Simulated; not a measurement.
# Zn2Pt: a trial structure relaxed, part 2 of 3

Aim: relax Zn2Pt from this start, MoSi2 (C11b) type (I4/mmm, No. 139), and see where it ends.

DFT PBE, scalar-relativistic, plane waves, PAW. Earlier steps stand in the parts before.

### Step 3. Coarse relaxation

File input.yaml:

```yaml
crystal:
  lattice:
    - [-1.6212987728, 1.6212987728, 3.9772485519]
    - [1.6212987728, -1.6212987728, 3.9772485519]
    - [1.6212987728, 1.6212987728, -3.9772485519]
  atoms:
    - { symbol: Zn, position: [0.665, 0.665, 0.0] }
    - { symbol: Zn, position: [0.335, 0.335, 0.0] }
    - { symbol: Pt, position: [0.0, 0.0, 0.0] }
basis:
  ecutwfc: 420
kpoints:
  mp_grid: { grid: [8, 8, 8] }
hamiltonian:
  xc: pbe
scf:
  occupations: { method: gaussian, width: 0.1 }
  lower_state_search: "off"
output:
  forces: true
  stress: true
  eigenvalues: true
relax:
  adjacent_minimum: "off"
  f_tol: 0.04
  max_steps: 70
  cell: { stress_tol: 0.4 }
```

Started as:

```console
dft run input.yaml --threads 1 --pin off --max-ram 2560MiB --backend cpu --events-out ev --progress --plain --runs-dir out
```

Standard output:

```text
Warning: RAYON_NUM_THREADS=1 ignored (pool sized by the plan → 1); use --threads N
basis.fft_grid_basis auto: the FFT boxes are laid along the combinations [[1, 0, 1], [0, 1, 1], [0, 0, 1]] of the cell's own vectors, 3.243, 3.243 and 4.591 Å long. The dense box has 24×24×32 points. Along the cell's own vectors, as sized, it would have 32×32×32, 1.78 times as many. Of the 16 symmetry operations that the crystal satisfies within crystal.symmetry.tolerance (time reversal apart; of a slab, those that keep its plane) the dense box along the cell's own vectors carries 16, and the one as laid loses 12 of those. basis.fft_grid_basis: typed keeps the cell's own vectors: state it where this run's energies or levels are differenced outside the engine with another run's, or held beside a run that keeps those vectors.
Engine: dft, aarch64-unknown-linux-gnu
Pseudopotentials: kind: paw
Pseudopotential: Zn, paw, valence charge 12, recommended cutoff 420 eV (normal), Zn.paw
Pseudopotential: Pt, paw, valence charge 18, recommended cutoff 420 eV (normal), Pt.paw
Functional definition: PBE
  parameter kappa = 0.804
  parameter beta = 0.06672455060314922
  exchange = pbe_x(kappa = kappa, mu = beta*pi^2/3)
  correlation = pbe_c(beta = beta)
Crystal: 3 atoms, lattice volume = 41.819 Å³
Basis set: ecut = 420 eV, 849 PW (Γ), FFT grids on a1+a3, a2+a3, a3, exchange–correlation on 48×48×64 points (8 copies of the dense FFT grid, shifted against one another)
Bands: 26, of which v1, the nominal top of the filled ones, is band 21 counted from 1 (20 counted from 0)
Symmetry: 16 space group operations
Space group: I4/mmm (ITA 139), of the structure as read, at distance tolerance 3.5e-5 Å
k-points: 59 of 512
Non-local potential: Zn, projectors of the file, l = 0: 2, l = 1: 2, l = 2: 3, l = 3: 1
Non-local potential: Pt, projectors of the file, l = 0: 3, l = 1: 2, l = 2: 2, l = 3: 1
PAW form: soft (Blöchl's): semilocal exchange-correlation on the pseudo side does not see the compensation charge
PAW one-centre angular grid: Zn, 590 points (default); XC on 64 Gauss nodes
PAW one-centre angular grid: Pt, 590 points (default); XC on 64 Gauss nodes
Initial density: superposition of atomic densities (neutral atoms: chi_scale 0, normalization atom), corrected by the library's trained network
Initial wavefunctions: pseudopotential atomic-orbital guess
Functional: x = pbe(κ = 0.804, μ = 0.2195149727645171), c = pbe(β = 0.06672455060314922)
SCF iter   1: F=—  HF=-19162.153503 eV  |F-HF|=—  |Δ(HF+E_count)|=         —  Δρ=1.99e-3  dr2=7.61e-4  ethr=1.77e-3  ⟨swp⟩=5.3  Hψ=6247  notcnv=0
preconditioner: auto → Kerker (q_TF=auto, 2.730 Å⁻¹)  [metal: Δε(μ)=0.031 eV  Ē_g=11.512 eV  σ=0.100 eV  W_gap=0.17  n_scr=10 (ndim 8)  ℏωp=33.5 eV  f_vac=0.000  D(μ)=0.95/eV (n_scr^D=2)]
SCF iter   2: F=—  HF=-19162.154975 eV  |F-HF|=—  |Δ(HF+E_count)|=   1.47e-3  Δρ=1.08e-3  dr2=1.56e-4  ethr=1.81e-6  ⟨swp⟩=2.3  Hψ=3140  notcnv=0
SCF iter   3: F=—  HF=-19162.155058 eV  |F-HF|=—  |Δ(HF+E_count)|=   8.29e-5  Δρ=3.18e-4  dr2=2.22e-5  ethr=3.73e-7  ⟨swp⟩=2.2  Hψ=2489  notcnv=0
SCF iter   4: F=—  HF=-19162.155062 eV  |F-HF|=—  |Δ(HF+E_count)|=   4.39e-6  Δρ=9.35e-5  dr2=2.13e-6  ethr=5.28e-8  ⟨swp⟩=2.2  Hψ=2418  notcnv=0
SCF iter   5: F=—  HF=-19162.155063 eV  |F-HF|=—  |Δ(HF+E_count)|=   3.17e-7  Δρ=5.90e-5  dr2=7.10e-7  ethr=5.07e-9  ⟨swp⟩=2.0  Hψ=2481  notcnv=0
SCF iter   6: F=—  HF=-19162.155062 eV  |F-HF|=—  |Δ(HF+E_count)|=   4.61e-7  Δρ=2.57e-5  dr2=1.40e-7  ethr=1.69e-9  ⟨swp⟩=2.0  Hψ=2132  notcnv=0
SCF iter   7: F=-19162.155062 eV  HF=-19162.155062 eV  |F-HF|=1.78e-8  |Δ(HF+E_count)|=   6.75e-8  Δρ=7.84e-6  dr2=1.51e-8  ethr=2.38e-10  ⟨swp⟩=6.5  Hψ=6320  notcnv=0
SCF 1 converged in 7 iterations: F = -19162.155062 eV  dr2 = 1.51e-8
relax step   1: F+E_penalty+E_count = -19162.15506216 eV  Δ(F+E_penalty+E_count) = +0.000e0 eV  max|allowed force component| = 1.409e-1 eV/Å  Δτ_max = 0.0000 Å  P = +9.306 GPa  Ω = 41.819 Å³  (7 SCF iters, dr2 threshold 1.00e-7 eV, accepted)
Crystal: 3 atoms, lattice volume = 44.498 Å³
Basis set: ecut = 420 eV, 865 PW (Γ), FFT grids on a1+a3, a2+a3, a3, exchange–correlation on 48×48×64 points (8 copies of the dense FFT grid, shifted against one another)
Initial density: handed on by an earlier stage of this run
Initial wavefunctions: those handed on with the density
iter 1 solved again at ethr=7.79e-5 eV; its pass at ethr=3.10e-3 eV (dr2=3.27e-2 eV) is discarded
SCF iter   1: F=—  HF=-19162.229976 eV  |F-HF|=—  |Δ(HF+E_count)|=         —  Δρ=6.79e-3  dr2=3.37e-2  ethr=7.79e-5  ⟨swp⟩=2.1  Hψ=8508  notcnv=0
preconditioner: auto → Kerker (q_TF=auto, 2.702 Å⁻¹)  [metal: Δε(μ)=0.050 eV  Ē_g=11.061 eV  σ=0.100 eV  W_gap=0.27  n_scr=14 (ndim 8)  ℏωp=32.5 eV  f_vac=0.000  D(μ)=0.87/eV (n_scr^D=2)]
SCF iter   2: F=—  HF=-19162.223160 eV  |F-HF|=—  |Δ(HF+E_count)|=   6.82e-3  Δρ=2.66e-3  dr2=3.69e-3  ethr=7.79e-5  ⟨swp⟩=1.9  Hψ=1640  notcnv=0
SCF iter   3: F=—  HF=-19162.222722 eV  |F-HF|=—  |Δ(HF+E_count)|=   4.38e-4  Δρ=1.17e-3  dr2=4.03e-4  ethr=8.79e-6  ⟨swp⟩=2.0  Hψ=1866  notcnv=0
SCF iter   4: F=—  HF=-19162.222664 eV  |F-HF|=—  |Δ(HF+E_count)|=   5.74e-5  Δρ=3.38e-4  dr2=9.41e-5  ethr=9.59e-7  ⟨swp⟩=2.0  Hψ=2706  notcnv=0
SCF iter   5: F=—  HF=-19162.222643 eV  |F-HF|=—  |Δ(HF+E_count)|=   2.08e-5  Δρ=1.43e-4  dr2=7.01e-6  ethr=2.24e-7  ⟨swp⟩=3.0  Hψ=2718  notcnv=0
SCF iter   6: F=—  HF=-19162.222643 eV  |F-HF|=—  |Δ(HF+E_count)|=   6.51e-7  Δρ=1.18e-4  dr2=6.09e-6  ethr=1.67e-8  ⟨swp⟩=2.0  Hψ=2437  notcnv=0
SCF iter   7: F=-19162.222641 eV  HF=-19162.222641 eV  |F-HF|=2.12e-8  |Δ(HF+E_count)|=   1.87e-6  Δρ=1.77e-5  dr2=1.18e-7  ethr=7.14e-10  ⟨swp⟩=4.1  Hψ=7549  notcnv=0
SCF 2 converged in 7 iterations: F = -19162.222641 eV  dr2 = 1.18e-7
relax step   2: F+E_penalty+E_count = -19162.22264090 eV  Δ(F+E_penalty+E_count) = -6.758e-2 eV  max|allowed force component| = 2.494e-2 eV/Å  Δτ_max = 0.0041 Å  P = -0.764 GPa  Ω = 44.498 Å³  energy of the carried Pulay correction = -2.126e-3 eV  (7 SCF iters, dr2 threshold 3.00e-7 eV, accepted)
Crystal: 3 atoms, lattice volume = 44.260 Å³
iter 1 solved again at ethr=8.89e-7 eV; its pass at ethr=3.10e-3 eV (dr2=3.73e-4 eV) is discarded
SCF iter   1: F=—  HF=-19162.224475 eV  |F-HF|=—  |Δ(HF+E_count)|=         —  Δρ=6.90e-4  dr2=2.96e-4  ethr=8.89e-7  ⟨swp⟩=3.4  Hψ=8581  notcnv=0
preconditioner: auto → Kerker (q_TF=auto, 2.705 Å⁻¹)  [metal: Δε(μ)=0.051 eV  Ē_g=11.082 eV  σ=0.100 eV  W_gap=0.28  n_scr=14 (ndim 8)  ℏωp=32.5 eV  f_vac=0.000  D(μ)=0.99/eV (n_scr^D=2)]
SCF iter   2: F=—  HF=-19162.224411 eV  |F-HF|=—  |Δ(HF+E_count)|=   6.37e-5  Δρ=2.89e-4  dr2=3.00e-5  ethr=7.05e-7  ⟨swp⟩=2.0  Hψ=1649  notcnv=0
SCF iter   3: F=—  HF=-19162.224408 eV  |F-HF|=—  |Δ(HF+E_count)|=   3.38e-6  Δρ=1.19e-4  dr2=3.36e-6  ethr=7.15e-8  ⟨swp⟩=2.5  Hψ=2256  notcnv=0
SCF iter   4: F=—  HF=-19162.224408 eV  |F-HF|=—  |Δ(HF+E_count)|=   6.24e-7  Δρ=6.26e-5  dr2=1.02e-6  ethr=8.00e-9  ⟨swp⟩=2.0  Hψ=2611  notcnv=0
SCF iter   5: F=-19162.224407 eV  HF=-19162.224408 eV  |F-HF|=3.33e-8  |Δ(HF+E_count)|=   7.30e-7  Δρ=1.80e-5  dr2=1.15e-7  ethr=7.14e-10  ⟨swp⟩=3.4  Hψ=6741  notcnv=0
SCF 3 converged in 5 iterations: F = -19162.224407 eV  dr2 = 1.15e-7
relax step   3: F+E_penalty+E_count = -19162.22440749 eV  Δ(F+E_penalty+E_count) = -1.767e-3 eV  max|allowed force component| = 6.230e-3 eV/Å  Δτ_max = 0.0005 Å  P = -0.130 GPa  Ω = 44.260 Å³  energy of the carried Pulay correction = -1.942e-3 eV  (5 SCF iters, dr2 threshold 3.00e-7 eV, accepted)
Crystal: 3 atoms, lattice volume = 44.090 Å³
iter 1 solved again at ethr=8.17e-7 eV; its pass at ethr=3.10e-3 eV (dr2=3.43e-4 eV) is discarded
SCF iter   1: F=—  HF=-19162.225699 eV  |F-HF|=—  |Δ(HF+E_count)|=         —  Δρ=8.21e-4  dr2=2.44e-4  ethr=8.17e-7  ⟨swp⟩=2.5  Hψ=8684  notcnv=0
preconditioner: auto → Kerker (q_TF=auto, 2.706 Å⁻¹)  [metal: Δε(μ)=0.062 eV  Ē_g=11.118 eV  σ=0.100 eV  W_gap=0.34  n_scr=10 (ndim 8)  ℏωp=32.6 eV  f_vac=0.000  D(μ)=1.12/eV (n_scr^D=10)]
SCF iter   2: F=—  HF=-19162.225655 eV  |F-HF|=—  |Δ(HF+E_count)|=   4.39e-5  Δρ=4.18e-4  dr2=4.20e-5  ethr=5.80e-7  ⟨swp⟩=1.6  Hψ=1572  notcnv=0
SCF iter   3: F=—  HF=-19162.225652 eV  |F-HF|=—  |Δ(HF+E_count)|=   2.60e-6  Δρ=1.29e-4  dr2=3.75e-6  ethr=9.99e-8  ⟨swp⟩=2.6  Hψ=2519  notcnv=0
SCF iter   4: F=—  HF=-19162.225653 eV  |F-HF|=—  |Δ(HF+E_count)|=   1.10e-6  Δρ=6.89e-5  dr2=1.29e-6  ethr=8.94e-9  ⟨swp⟩=2.0  Hψ=2563  notcnv=0
SCF iter   5: F=-19162.225652 eV  HF=-19162.225652 eV  |F-HF|=1.18e-7  |Δ(HF+E_count)|=   8.08e-7  Δρ=2.48e-5  dr2=2.28e-7  ethr=7.14e-10  ⟨swp⟩=3.5  Hψ=6758  notcnv=0
SCF 4 converged in 5 iterations: F = -19162.225652 eV  dr2 = 2.28e-7
relax step   4: F+E_penalty+E_count = -19162.22565237 eV  Δ(F+E_penalty+E_count) = -1.245e-3 eV  max|allowed force component| = 9.029e-3 eV/Å  Δτ_max = 0.0001 Å  P = +0.225 GPa  Ω = 44.090 Å³  energy of the carried Pulay correction = -1.811e-3 eV  (5 SCF iters, dr2 threshold 3.00e-7 eV, accepted)
Crystal: 3 atoms, lattice volume = 44.010 Å³
iter 1 solved again at ethr=7.27e-7 eV; its pass at ethr=3.10e-3 eV (dr2=3.05e-4 eV) is discarded
SCF iter   1: F=—  HF=-19162.226705 eV  |F-HF|=—  |Δ(HF+E_count)|=         —  Δρ=1.12e-3  dr2=2.23e-4  ethr=7.27e-7  ⟨swp⟩=2.2  Hψ=8968  notcnv=0
preconditioner: auto → Kerker (q_TF=auto, 2.707 Å⁻¹)  [metal: Δε(μ)=0.016 eV  Ē_g=11.113 eV  σ=0.100 eV  W_gap=0.09  n_scr=10 (ndim 8)  ℏωp=32.6 eV  f_vac=0.000  D(μ)=1.09/eV (n_scr^D=10)]
SCF iter   2: F=—  HF=-19162.226671 eV  |F-HF|=—  |Δ(HF+E_count)|=   3.39e-5  Δρ=6.27e-4  dr2=6.96e-5  ethr=5.32e-7  ⟨swp⟩=1.0  Hψ=1534  notcnv=0
SCF iter   3: F=—  HF=-19162.226665 eV  |F-HF|=—  |Δ(HF+E_count)|=   5.17e-6  Δρ=9.04e-5  dr2=2.43e-6  ethr=1.66e-7  ⟨swp⟩=2.6  Hψ=2648  notcnv=0
SCF iter   4: F=—  HF=-19162.226666 eV  |F-HF|=—  |Δ(HF+E_count)|=   4.92e-7  Δρ=3.40e-5  dr2=4.31e-7  ethr=7.14e-10  ⟨swp⟩=6.5  Hψ=8037  notcnv=0
SCF iter   5: F=—  HF=-19162.226666 eV  |F-HF|=—  |Δ(HF+E_count)|=  9.17e-10  Δρ=3.12e-5  dr2=2.30e-7  ethr=7.14e-10  ⟨swp⟩=6.0  Hψ=7191  notcnv=0
SCF iter   6: F=-19162.226666 eV  HF=-19162.226666 eV  |F-HF|=6.90e-8  |Δ(HF+E_count)|=   1.18e-7  Δρ=1.26e-5  dr2=3.79e-8  ethr=5.48e-10  ⟨swp⟩=4.0  Hψ=5114  notcnv=0
SCF 5 converged in 6 iterations: F = -19162.226666 eV  dr2 = 3.79e-8
relax step   5: F+E_penalty+E_count = -19162.22666574 eV  Δ(F+E_penalty+E_count) = -1.013e-3 eV  max|allowed force component| = 4.555e-3 eV/Å  Δτ_max = 0.0014 Å  P = +0.230 GPa  Ω = 44.010 Å³  energy of the carried Pulay correction = -1.749e-3 eV  (6 SCF iters, dr2 threshold 3.00e-7 eV, accepted)
Initial wavefunctions: pseudopotential atomic-orbital guess (no wavefunctions were taken with the density)
iter 1 solved again at ethr=6.27e-8 eV; its pass at ethr=3.10e-3 eV (dr2=2.63e-5 eV) is discarded
SCF iter   1: F=—  HF=-19162.227971 eV  |F-HF|=—  |Δ(HF+E_count)|=         —  Δρ=6.03e-4  dr2=4.89e-6  ethr=6.27e-8  ⟨swp⟩=3.0  Hψ=10616  notcnv=0
preconditioner: auto → Kerker (q_TF=auto, 2.707 Å⁻¹)  [metal: Δε(μ)=0.015 eV  Ē_g=11.114 eV  σ=0.100 eV  W_gap=0.09  n_scr=10 (ndim 8)  ℏωp=32.6 eV  f_vac=0.000  D(μ)=1.09/eV (n_scr^D=10)]
SCF iter   2: F=—  HF=-19162.228296 eV  |F-HF|=—  |Δ(HF+E_count)|=   3.25e-4  Δρ=3.34e-4  dr2=5.50e-6  ethr=1.16e-8  ⟨swp⟩=2.0  Hψ=2303  notcnv=0
SCF iter   3: F=—  HF=-19162.228387 eV  |F-HF|=—  |Δ(HF+E_count)|=   9.05e-5  Δρ=1.20e-4  dr2=3.13e-7  ethr=1.16e-8  ⟨swp⟩=2.0  Hψ=2134  notcnv=0
SCF iter   4: F=—  HF=-19162.228405 eV  |F-HF|=—  |Δ(HF+E_count)|=   1.76e-5  Δρ=1.07e-5  dr2=1.32e-8  ethr=7.46e-10  ⟨swp⟩=2.0  Hψ=2456  notcnv=0
SCF iter   5: F=—  HF=-19162.228405 eV  |F-HF|=—  |Δ(HF+E_count)|=   1.15e-7  Δρ=3.15e-6  dr2=1.04e-9  ethr=4.57e-12  ⟨swp⟩=5.1  Hψ=6302  notcnv=0
SCF iter   6: F=-19162.228405 eV  HF=-19162.228405 eV  |F-HF|=1.64e-10  |Δ(HF+E_count)|=   4.21e-9  Δρ=7.29e-7  dr2=1.15e-10  ethr=2.48e-12  ⟨swp⟩=4.1  Hψ=5122  notcnv=0
SCF 6 converged in 6 iterations: F = -19162.228405 eV  dr2 = 1.15e-10
relax step   6: F+E_penalty+E_count = -19162.22840470 eV  Δ(F+E_penalty+E_count) = -1.739e-3 eV  max|allowed force component| = 4.567e-3 eV/Å  Δτ_max = 0.0000 Å  P = +0.223 GPa  Ω = 44.010 Å³  stress off target by 4.02e-1 GPa  SCF on the basis re-selected at this cell (its energy is not comparable with the rows above)  (6 SCF iters)
basis re-selected at this cell: Δ(F+E_penalty+E_count) = -1.739e-3 eV, ΔP = -0.006 GPa vs the last step (what re-selecting the basis moved, of the pressure what is left beyond the Pulay correction that the steps carried, after the strain that the cell walked since its last selection, with what the two solves' SCF thresholds leave and, on support functions, any second-order correction that the steps lacked; it is no measure of the basis error at this ecutwfc). This SCF's stress stands 4.02e-1 GPa from its target on what of the cell is left free (relax.cell.stress_tol is 4.00e-1 GPa) and its largest allowed force component is 4.57e-3 eV/Å (relax.f_tol is 4.00e-2 eV/Å): not within both, so this SCF does not close the relaxation
Crystal: 3 atoms, lattice volume = 44.014 Å³
iter 1 solved again at ethr=3.26e-7 eV; its pass at ethr=3.10e-3 eV (dr2=1.37e-4 eV) is discarded
SCF iter   1: F=—  HF=-19162.228425 eV  |F-HF|=—  |Δ(HF+E_count)|=         —  Δρ=6.35e-4  dr2=5.42e-5  ethr=3.26e-7  ⟨swp⟩=2.7  Hψ=8473  notcnv=0
preconditioner: auto → Kerker (q_TF=auto, 2.707 Å⁻¹)  [metal: Δε(μ)=0.030 eV  Ē_g=11.110 eV  σ=0.100 eV  W_gap=0.17  n_scr=10 (ndim 8)  ℏωp=32.6 eV  f_vac=0.000  D(μ)=1.00/eV (n_scr^D=2)]
SCF iter   2: F=—  HF=-19162.228413 eV  |F-HF|=—  |Δ(HF+E_count)|=   1.17e-5  Δρ=3.58e-4  dr2=1.93e-5  ethr=1.29e-7  ⟨swp⟩=1.0  Hψ=1534  notcnv=0
SCF iter   3: F=—  HF=-19162.228413 eV  |F-HF|=—  |Δ(HF+E_count)|=   4.73e-7  Δρ=4.14e-5  dr2=6.19e-7  ethr=4.59e-8  ⟨swp⟩=2.2  Hψ=2783  notcnv=0
SCF iter   4: F=-19162.228412 eV  HF=-19162.228413 eV  |F-HF|=4.74e-7  |Δ(HF+E_count)|=   8.60e-8  Δρ=3.04e-5  dr2=3.00e-7  ethr=7.14e-10  ⟨swp⟩=5.7  Hψ=7066  notcnv=0
SCF 7 converged in 4 iterations: F = -19162.228412 eV  dr2 = 3.00e-7
relax step   7: F+E_penalty+E_count = -19162.22841226 eV  Δ(F+E_penalty+E_count) = -7.557e-6 eV  max|allowed force component| = 1.330e-3 eV/Å  Δτ_max = 0.0005 Å  P = +0.087 GPa  Ω = 44.014 Å³  energy of the carried Pulay correction = -1.622e-5 eV  (4 SCF iters, dr2 threshold 3.00e-7 eV, accepted)
iter 1 solved again at ethr=5.92e-8 eV; its pass at ethr=3.10e-3 eV (dr2=2.49e-5 eV) is discarded
SCF iter   1: F=—  HF=-19162.228421 eV  |F-HF|=—  |Δ(HF+E_count)|=         —  Δρ=9.09e-5  dr2=3.82e-7  ethr=5.92e-8  ⟨swp⟩=3.1  Hψ=10647  notcnv=0
preconditioner: auto → Kerker (q_TF=auto, 2.707 Å⁻¹)  [metal: Δε(μ)=0.030 eV  Ē_g=11.109 eV  σ=0.100 eV  W_gap=0.16  n_scr=10 (ndim 8)  ℏωp=32.6 eV  f_vac=0.000  D(μ)=1.00/eV (n_scr^D=2)]
SCF iter   2: F=—  HF=-19162.228424 eV  |F-HF|=—  |Δ(HF+E_count)|=   2.70e-6  Δρ=4.56e-5  dr2=8.84e-8  ethr=9.09e-10  ⟨swp⟩=2.1  Hψ=2521  notcnv=0
SCF iter   3: F=—  HF=-19162.228425 eV  |F-HF|=—  |Δ(HF+E_count)|=   1.44e-6  Δρ=2.87e-5  dr2=4.08e-8  ethr=2.10e-10  ⟨swp⟩=2.0  Hψ=2164  notcnv=0
SCF iter   4: F=—  HF=-19162.228426 eV  |F-HF|=—  |Δ(HF+E_count)|=   9.75e-7  Δρ=5.23e-6  dr2=5.03e-9  ethr=9.72e-11  ⟨swp⟩=1.1  Hψ=1589  notcnv=0
SCF iter   5: F=-19162.228426 eV  HF=-19162.228426 eV  |F-HF|=2.55e-11  |Δ(HF+E_count)|=   2.61e-8  Δρ=5.96e-7  dr2=1.48e-10  ethr=4.57e-12  ⟨swp⟩=4.2  Hψ=5551  notcnv=0
SCF 8 converged in 5 iterations: F = -19162.228426 eV  dr2 = 1.48e-10
relax step   8: F+E_penalty+E_count = -19162.22842619 eV  Δ(F+E_penalty+E_count) = -1.393e-5 eV  max|allowed force component| = 1.301e-3 eV/Å  Δτ_max = 0.0000 Å  P = +0.088 GPa  Ω = 44.014 Å³  stress off target by 1.95e-1 GPa  SCF on the basis re-selected at this cell (its energy is not comparable with the rows above)  (5 SCF iters)
basis re-selected at this cell: Δ(F+E_penalty+E_count) = -1.393e-5 eV, ΔP = +0.001 GPa vs the last step (what re-selecting the basis moved, of the pressure what is left beyond the Pulay correction that the steps carried, after the strain that the cell walked since its last selection, with what the two solves' SCF thresholds leave and, on support functions, any second-order correction that the steps lacked; it is no measure of the basis error at this ecutwfc). This SCF's stress stands 1.95e-1 GPa from its target on what of the cell is left free (relax.cell.stress_tol is 4.00e-1 GPa) and its largest allowed force component is 1.30e-3 eV/Å (relax.f_tol is 4.00e-2 eV/Å): within both
SCF converged after 5 iterations
Free energy (F): -19162.228426 eV
Harris-Foulkes:  -19162.228426 eV  (|F-HF|=2.55e-11)
Internal energy: -19162.223423 eV  (E = F + TS)
E sigma→0 (E₀):  -19162.225925 eV
Entropy (-TS):   -0.005003 eV (-1.668 meV/atom)
Fermi energy:    15.434760 eV
--- Per-component energies (eV) ---
  E_band       = -55.015490
  E_kinetic    = 901.659047
  E_local      = -4609.244429  (includes V_loc(G=0)·N_el)
  E_nonlocal   = 1424.073619
  E_hartree    = 1857.264174
  E_xc         = -537.704504
  E_vxc        = -408.836008  (∫ρ·V_xc dr)
  E_paw        = -13106.688040  (= ΣΔE_a)
  E_vpaw       = -1077.195066  (= ΣTr[D̂ρ^β])
  E_aug_tail   = -0.000521  (compensation charges beyond the density's cutoff)
  E_ewald      = -5091.582768
  E_smearing   = -0.005003  (= −TS)
  E_closure    = -0.000000  (closes the sum)
  Σ components = -19162.228426   (vs F -19162.228426, Δ=0.00e0)
--- Forces (eV/Å), atoms counted from 1 ---
  atom   1  Zn    -0.00000000    -0.00000000    -0.00130079
  atom   2  Zn     0.00000000     0.00000000     0.00130079
  atom   3  Pt     0.00000000     0.00000000     0.00000000
  max |Σ_I F_I| component: 1.73e-17 eV/Å
--- Stress (GPa, compression-positive) ---
        0.194689       0.000000      -0.000000
        0.000000       0.194689      -0.000000
       -0.000000      -0.000000      -0.124776
  P = ⅓ Tr σ = 0.0882 GPa (0.882 kbar)
--- Band table (eV; the first three rows and the last of 59) ---
  k-point 0: bands = ["-82.6782", "-36.9625", "-36.8918", "-36.8918", "5.1760", "7.8637", "8.0313", "8.0770", "8.1992", "8.2346", "8.3244", "8.3244", "8.4531", "8.4531", "8.7243", "10.7135", "11.7647", "12.6228", "12.6228", "13.6510", "15.6215", "18.0919", "23.2630", "23.2630", "23.3142", "23.3142"]
  k-point 1: bands = ["-82.6779", "-36.9616", "-36.8974", "-36.8972", "5.6690", "7.9040", "8.0322", "8.0575", "8.1756", "8.1849", "8.2995", "8.3214", "8.3991", "8.5380", "8.6906", "11.0278", "11.9574", "12.3900", "12.4054", "13.3557", "16.4921", "18.2891", "20.5382", "21.2492", "21.3990", "22.3627"]
  k-point 2: bands = ["-82.6773", "-36.9593", "-36.9105", "-36.9101", "6.8686", "7.8696", "7.9996", "8.0171", "8.1708", "8.2599", "8.2867", "8.3378", "8.4826", "8.6225", "8.7638", "11.4605", "11.8166", "12.1831", "12.5705", "12.7510", "17.3698", "19.0897", "19.3067", "19.7989", "19.8412", "20.3390"]
  k-point 58: bands = ["-82.6782", "-36.9632", "-36.8918", "-36.8918", "7.3604", "7.3915", "7.5934", "7.6059", "8.1651", "8.1651", "8.2035", "8.4978", "8.5584", "8.5584", "8.5929", "9.0528", "11.7882", "12.9800", "13.1572", "13.1572", "13.6462", "19.4049", "19.4049", "24.1162", "24.3272", "25.7149"]
--- Relaxed structure (6 steps of the walk, 6 accepted, 2 SCFs on fresh bases) ---
  F+E_penalty+E_count = -19162.22842619 eV   max|allowed force component| = 1.301e-3 eV/Å   (the final SCF, on the basis selected at the relaxed cell)
  cell:  # Å, volume = 44.0142 Å³
    - [-1.6248878851104758, 1.6248878851104758, 4.1675970135538]
    - [1.6248878851104758, -1.6248878851104758, 4.1675970135538]
    - [1.6248878851104758, 1.6248878851104758, -4.1675970135538]
  atoms:
    - { symbol: Zn, position: [0.6656785003259995, 0.6656785003259995, -3.587222985649691e-35] }
    - { symbol: Zn, position: [0.3343214996740005, 0.3343214996740005, -2.2446420050967083e-35] }
    - { symbol: Pt, position: [-5.1112698813836505e-20, -5.111269881383646e-20, 4.160720011074096e-35] }
```

Run time: 33 s. Hardware: 1 thread of Arm Neoverse V2, shared host; peak memory 0.36 GiB.

Relaxation path:

| step | E - E(step 1) (eV/cell) | largest force component (eV/Å) | pressure (GPa) | volume (Å³) |
| --- | --- | --- | --- | --- |
| 1 | 0.0000 | 0.1409 | 9.31 | 41.82 |
| 2 | -0.0676 | 0.0249 | -0.76 | 44.50 |
| 3 | -0.0693 | 0.0062 | -0.13 | 44.26 |
| 4 | -0.0706 | 0.0090 | 0.22 | 44.09 |
| 5 | -0.0716 | 0.0046 | 0.23 | 44.01 |
| 6 | -0.0733 | 0.0046 | 0.22 | 44.01 |
| 7 | -0.0733 | 0.0013 | 0.09 | 44.01 |
| 8 | -0.0734 | 0.0013 | 0.09 | 44.01 |

Step 1 is the start. Steps 6, 8 each repeat the geometry before them on a plane-wave basis chosen anew, so the energy can jump there without any move.

Lengths and angles in the start's conventional setting:

|  | before | after | change |
| --- | --- | --- | --- |
| a (Å) | 3.243 | 3.250 | +0.2 % |
| b (Å) | 3.243 | 3.250 | +0.2 % |
| c (Å) | 7.954 | 8.335 | +4.8 % |
| volume (Å³/atom) | 13.94 | 14.67 | +5.3 % |
| shortest distance (Å) | 2.625 | 2.681 | +2.1 % |
| space group (0.01 Å) | I4/mmm | I4/mmm | same |

Forces and stress were held to the start's 16 operations: a distortion of lower symmetry was not tested.

(Continued in part 3 of 3.)
